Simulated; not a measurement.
# AcSb (WC type): from the first guess to the electronic structure, part 2 of 3

Aim: bring AcSb (WC type) to zero pressure, then compute its bands, density of states and charges. This structure was made by substitution into a known type, so it needn't be the compound's stable form.

DFT PBEsol, scalar-relativistic, plane waves, PAW.

## Step 5: Volume 41.746 Å³/atom, shape and atoms relaxed (PBEsol, 6×6×4 mesh)

input.yaml

```yaml
crystal:
  lattice:
    - [4.7381690029, -1.0e-10, 0.0]
    - [-2.3690845014, 4.103374724, 0.0]
    - [0.0, 0.0, 4.2943128781]
  atoms:
    - { symbol: Ac, position: [0.0, 0.0, 0.0] }
    - { symbol: Sb, position: [0.6666666667, 0.3333333333, 0.5] }
basis:
  ecutwfc: 600
  ecutrho_ratio: 5
kpoints:
  mp_grid: { grid: [6, 6, 4] }
hamiltonian:
  xc: pbesol
scf:
  occupations: { method: gaussian, width: 0.05 }
output:
  forces: true
  stress: true
  eigenvalues: true
relax:
  f_tol: 0.04
  max_steps: 40
  cell: { stress_tol: 0.4, fix: [volume] }
```

Run with:

```bash
$ dft run input.yaml --threads 4 --pin off --max-ram 4096MiB --backend cpu --events-out ev --progress --plain --runs-dir out
```

Output:

```text
Warning: RAYON_NUM_THREADS=4 ignored (pool sized by the plan → 4); use --threads N
[... 7 set-up lines as earlier in the session ...]
Crystal: 2 atoms, lattice volume = 83.492 Å³
Basis set: ecut = 600 eV, 2825 PW (Γ), exchange–correlation on 90×90×80 points (8 copies of the dense FFT grid, shifted against one another)
Bands: 22, of which v1, the nominal top of the filled ones, is band 18 counted from 1 (17 counted from 0)
[... 2 set-up lines as earlier in the session ...]
k-points: 21 of 144 (time reversal used)
[... 10 set-up lines as earlier in the session ...]
SCF iter   1: F=—  HF=-22269.054842 eV  |F-HF|=—  |Δ(HF+E_count)|=         —  Δρ=3.69e-2  dr2=2.06e0  ethr=3.10e-3  ⟨swp⟩=11.8  Hψ=3153  notcnv=0
preconditioner: auto → Resta (q_TF=auto, 2.371 Å⁻¹)  ε∞=6.2  [insulator: Δε(μ)=0.064 eV  Ē_g=5.055 eV  σ=0.050 eV  W_gap=0.53  n_scr=20 (ndim 8)  ℏωp=11.5 eV  f_vac=0.000  D(μ)=1.63/eV (n_scr^D=8)  ε∞_Penn≈6.2]
SCF iter   2: F=—  HF=-22268.419594 eV  |F-HF|=—  |Δ(HF+E_count)|=   6.35e-1  Δρ=1.62e-2  dr2=3.76e-1  ethr=3.10e-3  ⟨swp⟩=3.4  Hψ=1057  notcnv=0
SCF iter   3: F=—  HF=-22268.315873 eV  |F-HF|=—  |Δ(HF+E_count)|=   1.04e-1  Δρ=6.08e-3  dr2=5.58e-2  ethr=1.04e-3  ⟨swp⟩=5.2  Hψ=983  notcnv=0
SCF iter   4: F=—  HF=-22268.307701 eV  |F-HF|=—  |Δ(HF+E_count)|=   8.17e-3  Δρ=1.47e-3  dr2=3.08e-3  ethr=1.55e-4  ⟨swp⟩=3.0  Hψ=720  notcnv=0
SCF iter   5: F=—  HF=-22268.308229 eV  |F-HF|=—  |Δ(HF+E_count)|=   5.28e-4  Δρ=5.36e-4  dr2=4.03e-4  ethr=8.56e-6  ⟨swp⟩=2.5  Hψ=666  notcnv=0
SCF iter   6: F=—  HF=-22268.308489 eV  |F-HF|=—  |Δ(HF+E_count)|=   2.60e-4  Δρ=1.16e-4  dr2=1.32e-5  ethr=1.12e-6  ⟨swp⟩=2.0  Hψ=576  notcnv=0
SCF iter   7: F=—  HF=-22268.308503 eV  |F-HF|=—  |Δ(HF+E_count)|=   1.42e-5  Δρ=3.17e-5  dr2=8.96e-7  ethr=3.66e-8  ⟨swp⟩=2.0  Hψ=619  notcnv=0
SCF iter   8: F=-22268.308504 eV  HF=-22268.308504 eV  |F-HF|=2.13e-9  |Δ(HF+E_count)|=   5.28e-7  Δρ=5.11e-6  dr2=1.84e-8  ethr=2.78e-10  ⟨swp⟩=11.0  Hψ=3060  notcnv=0
SCF 1 converged in 8 iterations: F = -22268.308504 eV  dr2 = 1.84e-8
relax step   1: F+E_penalty+E_count = -22268.30850368 eV  Δ(F+E_penalty+E_count) = +0.000e0 eV  max|allowed force component| = 1.388e-17 eV/Å  Δτ_max = 0.0000 Å  P = -3.770 GPa  Ω = 83.492 Å³  fix = [volume]  reactions: volume -3.770 GPa  (8 SCF iters, dr2 threshold 1.00e-7 eV, accepted)
[... 2 set-up lines as earlier in the session ...]
iter 1 solved again at ethr=1.27e-7 eV; its pass at ethr=3.10e-3 eV (dr2=4.56e-5 eV) is discarded
SCF iter   1: F=—  HF=-22268.308507 eV  |F-HF|=—  |Δ(HF+E_count)|=         —  Δρ=5.40e-6  dr2=2.28e-8  ethr=1.27e-7  ⟨swp⟩=5.0  Hψ=4702  notcnv=0
preconditioner: auto → LDOS  [metal: Δε(μ)=0.029 eV  Ē_g=5.604 eV  σ=0.050 eV  W_gap=0.32  n_scr=20 (ndim 8)  ℏωp=11.5 eV  f_vac=0.037  D(μ)=2.08/eV (n_scr^D=20)  β→1.0]
SCF iter   2: F=—  HF=-22268.308504 eV  |F-HF|=—  |Δ(HF+E_count)|=   3.38e-6  Δρ=1.92e-6  dr2=1.89e-9  ethr=6.34e-11  ⟨swp⟩=3.0  Hψ=959  notcnv=0
SCF iter   3: F=-22268.308504 eV  HF=-22268.308504 eV  |F-HF|=2.18e-11  |Δ(HF+E_count)|=  1.53e-10  Δρ=4.75e-7  dr2=1.67e-10  ethr=3.56e-12  ⟨swp⟩=9.2  Hψ=2677  notcnv=0
SCF 2 converged in 3 iterations: F = -22268.308504 eV  dr2 = 1.67e-10
relax step   2: F+E_penalty+E_count = -22268.30850368 eV  Δ(F+E_penalty+E_count) = -5.126e-9 eV  max|allowed force component| = 3.701e-17 eV/Å  Δτ_max = 0.0000 Å  P = -3.770 GPa  Ω = 83.492 Å³  fix = [volume]  reactions: volume -3.770 GPa  stress off target by 4.12e-2 GPa on what of the cell is left free  SCF on the basis re-selected at this cell (its energy is not comparable with the rows above)  (3 SCF iters)
basis re-selected at this cell: Δ(F+E_penalty+E_count) = -5.126e-9 eV, ΔP = +0.000 GPa vs the last step (what re-selecting the basis moved, of the pressure what is left beyond the Pulay correction that the steps carried, after the strain that the cell walked since its last selection, with what the two solves' SCF thresholds leave and, on support functions, any second-order correction that the steps lacked; it is no measure of the basis error at this ecutwfc). This SCF's stress stands 4.12e-2 GPa from its target on what of the cell is left free (relax.cell.stress_tol is 4.00e-1 GPa) and its largest allowed force component is 3.70e-17 eV/Å (relax.f_tol is 4.00e-2 eV/Å): within both
SCF converged after 3 iterations
Free energy (F): -22268.308504 eV
Harris-Foulkes:  -22268.308504 eV  (|F-HF|=2.18e-11)
Internal energy: -22268.305901 eV  (E = F + TS)
E sigma→0 (E₀):  -22268.307202 eV
Entropy (-TS):   -0.002603 eV (-1.302 meV/atom)
Fermi energy:    9.640571 eV
--- Per-component energies (eV) ---
  E_band       = -868.340115
  E_kinetic    = 601.956787
  E_local      = -5343.749218  (includes V_loc(G=0)·N_el)
  E_nonlocal   = 998.458451
  E_hartree    = 2063.926544
  E_xc         = -749.958147
  E_vxc        = -318.787382  (∫ρ·V_xc dr)
  E_paw        = -15980.082256  (= ΣΔE_a)
  E_vpaw       = -934.071844  (= ΣTr[D̂ρ^β])
  E_aug_tail   = 0.000651  (compensation charges beyond the density's cutoff)
  E_ewald      = -3859.428378
  E_core_change = 0.569666  (= ΣΔE_core)
  E_smearing   = -0.002603  (= −TS)
  E_closure    = 0.000000  (closes the sum)
  Σ components = -22268.308504   (vs F -22268.308504, Δ=0.00e0)
--- Forces (eV/Å), atoms counted from 1 ---
  atom   1  Ac     0.00000000     0.00000000     0.00000000
  atom   2  Sb     0.00000000    -0.00000000     0.00000000
  max |Σ_I F_I| component: 3.70e-17 eV/Å
--- Stress (GPa, compression-positive) ---
       -3.749215      -0.000000       0.000000
       -0.000000      -3.749215       0.000000
        0.000000       0.000000      -3.811032
  P = ⅓ Tr σ = -3.7698 GPa (-37.698 kbar)
--- Band table (eV; the first three rows and the last of 21) ---
  k-point 0: bands = ["-65.2784", "-65.2784", "-65.2524", "-65.2463", "-65.2463", "-26.0645", "-18.0523", "-18.0523", "-18.0459", "-18.0311", "-18.0311", "-5.6647", "-5.6647", "-5.5112", "0.6686", "8.6246", "8.6246", "9.4534", "9.9554", "10.8036", "12.8772", "12.8772"]
  k-point 1: bands = ["-65.2784", "-65.2784", "-65.2523", "-65.2463", "-65.2463", "-26.0586", "-18.0532", "-18.0532", "-18.0433", "-18.0309", "-18.0309", "-5.7536", "-5.6426", "-5.6426", "1.2013", "7.3560", "8.8269", "8.8269", "11.1545", "11.3814", "11.3814", "11.8189"]
  k-point 2: bands = ["-65.2784", "-65.2784", "-65.2523", "-65.2463", "-65.2463", "-26.0526", "-18.0541", "-18.0541", "-18.0408", "-18.0307", "-18.0307", "-5.9737", "-5.6203", "-5.6203", "1.8559", "5.9603", "8.9964", "8.9964", "11.1025", "11.1025", "12.1499", "12.1499"]
  k-point 20: bands = ["-65.2784", "-65.2784", "-65.2523", "-65.2463", "-65.2463", "-26.0465", "-18.0548", "-18.0526", "-18.0399", "-18.0303", "-18.0297", "-5.8509", "-5.7960", "-5.7553", "1.5331", "7.0560", "7.5235", "9.1404", "10.9616", "11.8493", "13.0170", "13.6071"]
--- Relaxed structure (1 steps of the walk, 1 accepted, 1 SCFs on fresh bases) ---
  F+E_penalty+E_count = -22268.30850368 eV   max|allowed force component| = 3.701e-17 eV/Å   (the final SCF, on the basis selected at the relaxed cell)
  cell:  # Å, volume = 83.4921 Å³
    - [4.738169002908439, -7.886748315584806e-11, 0.0]
    - [-2.369084501385918, 4.103374723982125, 0.0]
    - [0.0, 0.0, 4.2943128781]
  atoms:
    - { symbol: Ac, position: [-3.700743415524894e-17, 0.0, 0.0] }
    - { symbol: Sb, position: [0.6666666666666666, 0.33333333333333326, 0.49999999999999994] }
```

Run time: 6 s. Hardware: 4 threads of Arm Neoverse V1, shared host; peak memory 0.56 GiB.

How the relaxation went:

```
step  energy from step 1 (meV/atom)  largest force component (eV/Å)  pressure (GPa)  volume (Å³/atom)
   1                            0.0                           0.000           -3.77            41.746
   2                            0.0                           0.000           -3.77            41.746
```

Step 1 is the start. Step 2 repeats the geometry before it on a plane-wave basis chosen anew for the final cell, which leaves the energy as it was. The run keeps the 12 symmetry operations that it found, so it can't reach a distortion that breaks them.

Read off: volume 41.746 Å³/atom, pressure -3.77 GPa, a metal on this mesh.

## Step 6: Stepping to 39.659 Å³/atom, shape and atoms relaxed (PBEsol, 6×6×4 mesh)

input.yaml: that of step 5 with these lines changed.

```diff
@@ -2,5 +2,5 @@
   lattice:
-    - [4.7381690029, -1.0e-10, 0.0]
-    - [-2.3690845014, 4.103374724, 0.0]
-    - [0.0, 0.0, 4.2943128781]
+    - [4.6578455364, -1.0e-10, 0.0]
+    - [-2.3289227681, 4.0338125614, 0.0]
+    - [0.0, 0.0, 4.2215138503]
   atoms:
```

Run with:

```bash
$ dft run input.yaml --threads 4 --pin off --max-ram 4096MiB --backend cpu --events-out ev --progress --plain --runs-dir out
```

Output:

```text
Warning: RAYON_NUM_THREADS=4 ignored (pool sized by the plan → 4); use --threads N
[... 7 set-up lines as earlier in the session ...]
Crystal: 2 atoms, lattice volume = 79.317 Å³
Basis set: ecut = 600 eV, 2657 PW (Γ), exchange–correlation on 90×90×80 points (8 copies of the dense FFT grid, shifted against one another)
Bands: 22, of which v1, the nominal top of the filled ones, is band 18 counted from 1 (17 counted from 0)
[... 1 set-up line as earlier in the session ...]
Space group: P-6m2 (ITA 187), of the structure as read, at distance tolerance 4.3e-5 Å
k-points: 21 of 144 (time reversal used)
[... 10 set-up lines as earlier in the session ...]
SCF iter   1: F=—  HF=-22269.151592 eV  |F-HF|=—  |Δ(HF+E_count)|=         —  Δρ=3.82e-2  dr2=2.11e0  ethr=3.10e-3  ⟨swp⟩=11.6  Hψ=3094  notcnv=0
preconditioner: auto → Kerker (q_TF=auto, 2.392 Å⁻¹)  [metal: Δε(μ)=0.011 eV  Ē_g=5.181 eV  σ=0.050 eV  W_gap=0.12  n_scr=20 (ndim 8)  ℏωp=11.8 eV  f_vac=0.000  D(μ)=2.40/eV (n_scr^D=20)]
SCF iter   2: F=—  HF=-22268.577428 eV  |F-HF|=—  |Δ(HF+E_count)|=   5.74e-1  Δρ=1.96e-2  dr2=5.86e-1  ethr=3.10e-3  ⟨swp⟩=3.2  Hψ=1052  notcnv=0
preconditioner: auto → Resta (q_TF=auto, 2.392 Å⁻¹)  ε∞=5.6  [insulator: Δε(μ)=0.155 eV  Ē_g=5.484 eV  σ=0.050 eV  W_gap=0.63  n_scr=20 (ndim 8)  ℏωp=11.8 eV  f_vac=0.000  D(μ)=1.30/eV (n_scr^D=8)  ε∞_Penn≈5.6]
SCF iter   3: F=—  HF=-22268.392585 eV  |F-HF|=—  |Δ(HF+E_count)|=   1.85e-1  Δρ=5.45e-3  dr2=4.76e-2  ethr=1.63e-3  ⟨swp⟩=5.0  Hψ=964  notcnv=0
SCF iter   4: F=—  HF=-22268.383912 eV  |F-HF|=—  |Δ(HF+E_count)|=   8.67e-3  Δρ=1.51e-3  dr2=4.59e-3  ethr=1.32e-4  ⟨swp⟩=3.7  Hψ=839  notcnv=0
SCF iter   5: F=—  HF=-22268.384144 eV  |F-HF|=—  |Δ(HF+E_count)|=   2.32e-4  Δρ=4.32e-4  dr2=1.27e-4  ethr=1.27e-5  ⟨swp⟩=2.0  Hψ=594  notcnv=0
SCF iter   6: F=—  HF=-22268.384207 eV  |F-HF|=—  |Δ(HF+E_count)|=   6.26e-5  Δρ=1.27e-4  dr2=1.91e-5  ethr=3.52e-7  ⟨swp⟩=2.5  Hψ=812  notcnv=0
SCF iter   7: F=—  HF=-22268.384221 eV  |F-HF|=—  |Δ(HF+E_count)|=   1.36e-5  Δρ=2.92e-5  dr2=1.05e-6  ethr=5.30e-8  ⟨swp⟩=2.0  Hψ=553  notcnv=0
SCF iter   8: F=-22268.384220 eV  HF=-22268.384220 eV  |F-HF|=8.74e-9  |Δ(HF+E_count)|=   2.42e-7  Δρ=5.20e-6  dr2=1.87e-8  ethr=2.78e-10  ⟨swp⟩=10.6  Hψ=3042  notcnv=0
SCF 1 converged in 8 iterations: F = -22268.384220 eV  dr2 = 1.87e-8
relax step   1: F+E_penalty+E_count = -22268.38422027 eV  Δ(F+E_penalty+E_count) = +0.000e0 eV  max|allowed force component| = 9.252e-18 eV/Å  Δτ_max = 0.0000 Å  P = -1.946 GPa  Ω = 79.317 Å³  fix = [volume]  reactions: volume -1.946 GPa  (8 SCF iters, dr2 threshold 1.00e-7 eV, accepted)
[... 2 set-up lines as earlier in the session ...]
iter 1 solved again at ethr=8.66e-8 eV; its pass at ethr=3.10e-3 eV (dr2=3.12e-5 eV) is discarded
SCF iter   1: F=—  HF=-22268.384218 eV  |F-HF|=—  |Δ(HF+E_count)|=         —  Δρ=5.07e-6  dr2=1.73e-8  ethr=8.66e-8  ⟨swp⟩=5.0  Hψ=4707  notcnv=0
preconditioner: auto → LDOS  [metal: Δε(μ)=0.063 eV  Ē_g=10.854 eV  σ=0.050 eV  W_gap=0.47  n_scr=20 (ndim 8)  ℏωp=15.6 eV  f_vac=0.028  D(μ)=1.34/eV (n_scr^D=8)  β→1.0]
SCF iter   2: F=—  HF=-22268.384220 eV  |F-HF|=—  |Δ(HF+E_count)|=   2.54e-6  Δρ=1.37e-6  dr2=1.17e-9  ethr=3.56e-12  ⟨swp⟩=8.7  Hψ=3293  notcnv=0
SCF iter   3: F=-22268.384220 eV  HF=-22268.384220 eV  |F-HF|=2.91e-11  |Δ(HF+E_count)|=  8.66e-10  Δρ=4.75e-7  dr2=1.17e-10  ethr=3.26e-12  ⟨swp⟩=2.8  Hψ=1720  notcnv=0
SCF 2 converged in 3 iterations: F = -22268.384220 eV  dr2 = 1.17e-10
relax step   2: F+E_penalty+E_count = -22268.38422028 eV  Δ(F+E_penalty+E_count) = -4.475e-9 eV  max|allowed force component| = 5.089e-17 eV/Å  Δτ_max = 0.0000 Å  P = -1.946 GPa  Ω = 79.317 Å³  fix = [volume]  reactions: volume -1.946 GPa  stress off target by 5.82e-2 GPa on what of the cell is left free  SCF on the basis re-selected at this cell (its energy is not comparable with the rows above)  (3 SCF iters)
basis re-selected at this cell: Δ(F+E_penalty+E_count) = -4.475e-9 eV, ΔP = -0.000 GPa vs the last step (what re-selecting the basis moved, of the pressure what is left beyond the Pulay correction that the steps carried, after the strain that the cell walked since its last selection, with what the two solves' SCF thresholds leave and, on support functions, any second-order correction that the steps lacked; it is no measure of the basis error at this ecutwfc). This SCF's stress stands 5.82e-2 GPa from its target on what of the cell is left free (relax.cell.stress_tol is 4.00e-1 GPa) and its largest allowed force component is 5.09e-17 eV/Å (relax.f_tol is 4.00e-2 eV/Å): within both
SCF converged after 3 iterations
Free energy (F): -22268.384220 eV
Harris-Foulkes:  -22268.384220 eV  (|F-HF|=2.91e-11)
Internal energy: -22268.382546 eV  (E = F + TS)
E sigma→0 (E₀):  -22268.383383 eV
Entropy (-TS):   -0.001674 eV (-0.837 meV/atom)
Fermi energy:    10.253927 eV
--- Per-component energies (eV) ---
  E_band       = -842.624555
  E_kinetic    = 603.669194
  E_local      = -5237.916693  (includes V_loc(G=0)·N_el)
  E_nonlocal   = 998.768388
  E_hartree    = 2023.460767
  E_xc         = -750.762905
  E_vxc        = -319.858598  (∫ρ·V_xc dr)
  E_paw        = -15980.188316  (= ΣΔE_a)
  E_vpaw       = -934.208864  (= ΣTr[D̂ρ^β])
  E_aug_tail   = 0.000678  (compensation charges beyond the density's cutoff)
  E_ewald      = -3925.983326
  E_core_change = 0.569666  (= ΣΔE_core)
  E_smearing   = -0.001674  (= −TS)
  E_closure    = 0.000000  (closes the sum)
  Σ components = -22268.384220   (vs F -22268.384220, Δ=0.00e0)
--- Forces (eV/Å), atoms counted from 1 ---
  atom   1  Ac     0.00000000     0.00000000     0.00000000
  atom   2  Sb    -0.00000000    -0.00000000     0.00000000
  max |Σ_I F_I| component: 4.63e-17 eV/Å
--- Stress (GPa, compression-positive) ---
       -1.975358       0.000000       0.000000
        0.000000      -1.975358       0.000000
        0.000000       0.000000      -1.888061
  P = ⅓ Tr σ = -1.9463 GPa (-19.463 kbar)
--- Band table (eV; the first three rows and the last of 21) ---
  k-point 0: bands = ["-64.4252", "-64.4252", "-64.3986", "-64.3934", "-64.3934", "-25.2412", "-17.4367", "-17.4367", "-17.4312", "-17.4063", "-17.4063", "-4.8648", "-4.8648", "-4.7043", "1.1535", "9.2115", "9.2115", "10.0284", "10.6500", "11.5963", "13.6227", "13.6227"]
  k-point 1: bands = ["-64.4252", "-64.4252", "-64.3986", "-64.3934", "-64.3934", "-25.2335", "-17.4378", "-17.4378", "-17.4280", "-17.4060", "-17.4060", "-5.0029", "-4.8377", "-4.8377", "1.7621", "7.9511", "9.4244", "9.4244", "11.8476", "12.0709", "12.0709", "12.5171"]
  k-point 2: bands = ["-64.4252", "-64.4252", "-64.3985", "-64.3934", "-64.3934", "-25.2258", "-17.4390", "-17.4390", "-17.4248", "-17.4058", "-17.4058", "-5.2686", "-4.8103", "-4.8103", "2.5158", "6.4576", "9.6010", "9.6010", "11.7771", "11.7771", "12.8440", "12.8440"]
  k-point 20: bands = ["-64.4252", "-64.4252", "-64.3985", "-64.3934", "-64.3934", "-25.2177", "-17.4400", "-17.4368", "-17.4237", "-17.4053", "-17.4045", "-5.1091", "-5.0284", "-4.9745", "2.0848", "7.5407", "8.1088", "9.8627", "11.6419", "12.6199", "13.8526", "14.3282"]
--- Relaxed structure (1 steps of the walk, 1 accepted, 1 SCFs on fresh bases) ---
  F+E_penalty+E_count = -22268.38422028 eV   max|allowed force component| = 5.089e-17 eV/Å   (the final SCF, on the basis selected at the relaxed cell)
  cell:  # Å, volume = 79.3175 Å³
    - [4.657845536355917, -1.0773504157793955e-10, 0.0]
    - [-2.328922768084657, 4.033812561442045, 0.0]
    - [0.0, 0.0, 4.2215138503]
  atoms:
    - { symbol: Ac, position: [-3.700743415524894e-17, 0.0, 0.0] }
    - { symbol: Sb, position: [0.6666666666666665, 0.3333333333333332, 0.4999999999999999] }
```

Run time: 6.1 s. Hardware: 4 threads of Arm Neoverse V1, shared host; peak memory 0.54 GiB.

Step by step:

```
step  energy from step 1 (meV/atom)  largest force component (eV/Å)  pressure (GPa)  volume (Å³/atom)
   1                            0.0                           0.000           -1.95            39.659
   2                            0.0                           0.000           -1.95            39.659
```

Step 1 is the start. Step 2 repeats the geometry before it on a plane-wave basis chosen anew for the final cell, which leaves the energy as it was.

This gives: volume 39.659 Å³/atom, pressure -1.95 GPa, metallic.

## Step 7: Next volume: 37.945 Å³/atom, shape and atoms relaxed (PBEsol, 6×6×4 mesh)

input.yaml: that of step 6 with these lines changed.

```diff
@@ -2,5 +2,5 @@
   lattice:
-    - [4.6578455364, -1.0e-10, 0.0]
-    - [-2.3289227681, 4.0338125614, 0.0]
-    - [0.0, 0.0, 4.2215138503]
+    - [4.5897435987, -1.0e-10, 0.0]
+    - [-2.2948717992, 3.9748345534, 0.0]
+    - [0.0, 0.0, 4.1597914787]
   atoms:
```

Run with:

```bash
$ dft run input.yaml --threads 4 --pin off --max-ram 4096MiB --backend cpu --events-out ev --progress --plain --runs-dir out
```

Output (excerpt; [...] marks lines left out):

```text
Warning: RAYON_NUM_THREADS=4 ignored (pool sized by the plan → 4); use --threads N
[...]
[... 4 set-up lines as earlier in the session ...]
[...]
Crystal: 2 atoms, lattice volume = 75.889 Å³
[...]
  F+E_penalty+E_count = -22268.40590833 eV   max|allowed force component| = 1.850e-17 eV/Å   (the final SCF, on the basis selected at the relaxed cell)
  cell:  # Å, volume = 75.8890 Å³
    - [4.571826496758801, -1.360694812896894e-10, 0.0]
    - [-2.2859132482615614, 3.9593178879559705, 0.0]
    - [0.0, 0.0, 4.192460020823634]
  atoms:
    - { symbol: Ac, position: [-3.700743415524895e-17, -2.5841645024399055e-34, 0.0] }
    - { symbol: Sb, position: [0.6666666666666667, 0.3333333333333334, 0.49999999999999994] }
```

It took 7.8 s on 4 threads of Arm Neoverse V1, shared host; peak memory 0.54 GiB.

The steps of the relaxation:

```
step  energy from step 1 (meV/atom)  largest force component (eV/Å)  pressure (GPa)  volume (Å³/atom)
   1                            0.0                           0.000            0.08            37.945
   2                           -0.4                           0.000           -0.04            37.945
   3                           -0.4                           0.000           -0.04            37.945
```

Step 1 is the start. Step 3 repeats the geometry before it on a plane-wave basis chosen anew for the final cell, which leaves the energy as it was. The run keeps the 12 symmetry operations that it found, so it can't reach a distortion that breaks them.

Result: volume 37.945 Å³/atom, pressure -0.04 GPa, metallic.

## Step 8: The same volume on a finer mesh, shape and atoms relaxed

input.yaml

```yaml
crystal:
  lattice:
    - [4.5718264968, -1.0e-10, 0.0]
    - [-2.2859132483, 3.959317888, 0.0]
    - [0.0, 0.0, 4.1924600208]
  atoms:
    - { symbol: Ac, position: [0.0, 0.0, 0.0] }
    - { symbol: Sb, position: [0.6666666667, 0.3333333333, 0.5] }
basis:
  ecutwfc: 600
  ecutrho_ratio: 5
kpoints:
  mp_grid: { grid: [8, 8, 8] }
hamiltonian:
  xc: pbesol
scf:
  occupations: { method: gaussian, width: 0.05 }
output:
  forces: true
  stress: true
  eigenvalues: true
relax:
  f_tol: 0.01
  max_steps: 40
  cell: { stress_tol: 0.1, fix: [volume] }
```

Run with:

```bash
$ dft run input.yaml --threads 4 --pin off --max-ram 4096MiB --backend cpu --events-out ev --progress --plain --runs-dir out
```

Output (excerpt; [...] marks lines left out):

```text
Warning: RAYON_NUM_THREADS=4 ignored (pool sized by the plan → 4); use --threads N
[...]
[... 4 set-up lines as earlier in the session ...]
[...]
Crystal: 2 atoms, lattice volume = 75.889 Å³
[...]
  F+E_penalty+E_count = -22268.44020201 eV   max|allowed force component| = 1.018e-16 eV/Å   (the final SCF, on the basis selected at the relaxed cell)
  cell:  # Å, volume = 75.8890 Å³
    - [4.565330119736511, -1.0758190176582896e-10, 0.0]
    - [-2.282665059775087, 3.9536918604078624, 0.0]
    - [0.0, 0.0, 4.204400090183264]
  atoms:
    - { symbol: Ac, position: [-3.700743415524895e-17, -1.793662034335766e-43, 0.0] }
    - { symbol: Sb, position: [0.6666666666666666, 0.33333333333333326, 0.49999999999999994] }
```

Wall time 16 s (4 threads of Arm Neoverse V1, shared host); peak memory 0.6 GiB.

Relaxation path:

```
step  energy from step 1 (meV/atom)  largest force component (eV/Å)  pressure (GPa)  volume (Å³/atom)
   1                            0.0                           0.000            0.09            37.945
   2                           -0.1                           0.000            0.06            37.945
   3                           -0.1                           0.000            0.06            37.945
```

Step 1 is the start. Step 3 repeats the geometry before it on a plane-wave basis chosen anew for the final cell, which leaves the energy as it was.

Result: volume 37.945 Å³/atom, pressure 0.06 GPa, mesh gap 0.06 eV.

(Part 2 of 3 ends here.)
